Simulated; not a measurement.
# Se: pressure up to the limit of the methods

One table from this session's results is given with a row withheld; the runs are named, their logs left out.

Method: DFT PBE, with the methods named in each step.

## Starting point

The structure is hexagonal, space group P6/mmm (No. 191). The conventional cell has a = 2.994 Å, b = 2.994 Å, c = 2.814 Å, α = 90.00°, β = 90.00°, γ = 120.00°. Se (site symmetry 6/mmm) has 8 Se at 2.81 to 2.99 Å as nearest neighbours.

As a file:

```
Se
1.0
     2.99363    0.00000    0.00000
    -1.49681    2.59256    0.00000
     0.00000    0.00000    2.81401
Se
1
Direct
  0.00000 0.00000 0.00000
```

Whether this phase is the stable one at these pressures isn't tested.

The first run:

Input file input.yaml:

```yaml
crystal:
  lattice:
    - [2.9936294983, 0.0, 0.0]
    - [-1.4968147491, 2.592559195, 0.0]
    - [0.0, 0.0, 2.8140117284]
  atoms:
    - { symbol: Se, position: [0.0, 0.0, 0.0] }
kpoints:
  mp_grid: { grid: [16, 16, 15] }
scf:
  occupations: { method: fermi_dirac, width: 0.1 }
hamiltonian:
  xc: pbe
  pseudopotentials: { kind: paw }
output:
  forces: true
  stress: true
relax:
  f_tol: 0.005
  max_steps: 40
  cell: {}
```

On the command line:

```bash
$ dft run input.yaml --threads 1 --pin off --max-ram 2048MiB --backend cpu --events-out ev --progress --plain --runs-dir out
```

Steps of the session up to this table: Cell relaxed at zero pressure, PAW; Volume scaled by 1, PAW; Shape and atoms relaxed at 0.95 of the volume, PAW; Volume scaled by 0.95, PAW; Shape and atoms relaxed at 0.85 of the volume, PAW; Volume scaled by 0.85, PAW; Shape and atoms relaxed at 0.75 of the volume, PAW; Volume scaled by 0.75, PAW; Shape and atoms relaxed at 0.65 of the volume, PAW; Volume scaled by 0.65, PAW; Shape and atoms relaxed at 0.55 of the volume, PAW; Volume scaled by 0.55, PAW; Shape and atoms relaxed at 0.45 of the volume, PAW; Volume scaled by 0.45, PAW; Shape and atoms relaxed at 0.4 of the volume, PAW; Volume scaled by 0.4, PAW; Volume scaled by 0.4, PAW (source dft).

One table of the session follows, with a row left open; its other results are not shown here.

| method | volume over the first | volume (Å³/atom) | pressure (GPa) |
| --- | --- | --- | --- |
| PAW | 1 | 22.253 | 0.01 |
| PAW | 0.95 | 21.141 | 3.21 |
| PAW | 0.85 | 18.915 | 14.19 |
| PAW | 0.75 | 16.690 | 33.87 |
| PAW | 0.65 | 14.465 | 70.93 |
| PAW | 0.55 | 12.239 | 139.87 |
| PAW | 0.45 | 10.014 | 275.82 |
| PAW | 0.4 | 8.901 | 401.44 |
| PAW (source dft) | 0.4 | ? | ? |

Estimate the missing values for PAW (source dft), 0.4.

As computed: volume (Å³/atom): 8.901; pressure (GPa): 401.75.

Caveats from the session: A fit over so wide a range leans to the high pressures, so B₀ can be off by several per cent.

Run times: 17 timed runs behind this needed 1.9 to 27 s of wall time each (median 3.4 s), on one thread of Arm Neoverse V1 or Intel Xeon Platinum 8488C (Sapphire Rapids). The hosts were shared, so the times are rough. The program was a development build.
